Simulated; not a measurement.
# SnH6F2: a reaction over two bond lengths

Computed with an electronic-structure code. Level: RKS r2SCAN0-D4/def2-SVP.

### Step 1. Reference: SnH₆F₂ by itself

File input.yaml:

```yaml
crystal:
  periodic: [false, false, false]
  atoms:
    - { symbol: Sn, position_ang: [-0.427229, 0.207827, -1.169258] }
    - { symbol: H, position_ang: [0.277541, -1.368237, 0.263576] }
    - { symbol: H, position_ang: [0.221606, -0.982182, -2.253489] }
    - { symbol: H, position_ang: [-2.093049, 0.004884, -0.804271] }
    - { symbol: H, position_ang: [0.019324, 1.75937, -1.777798] }
    - { symbol: H, position_ang: [0.522216, 0.549512, 1.62147] }
    - { symbol: F, position_ang: [0.219765, 1.3304, 0.767048] }
    - { symbol: H, position_ang: [0.502022, -1.028305, 1.154551] }
    - { symbol: F, position_ang: [0.757803, -0.473168, 2.198271] }
basis:
  gaussian: { orbitals: def2-SVP }
hamiltonian:
  xc: { name: r2SCAN0 }
  dispersion: d4
output:
  forces: true
relax:
  f_tol: 0.02
  max_steps: 120
  constraints:
    - { distance: [0, 6] }
    - { distance: [5, 8] }
    - { distance: [1, 7] }
    - { distance: [0, 1] }
    - { distance: [5, 6] }
    - { distance: [7, 8] }
  escape_saddle: false
```

Command:

```sh
$ dft run input.yaml --threads 1 --pin off --max-ram 2560MiB --backend cpu --events-out ev --progress --plain --runs-dir out
```

What time and memory should one allow on 1 thread of Arm Neoverse V2, shared host?

About 55 s, with a peak of 0.19 GiB.
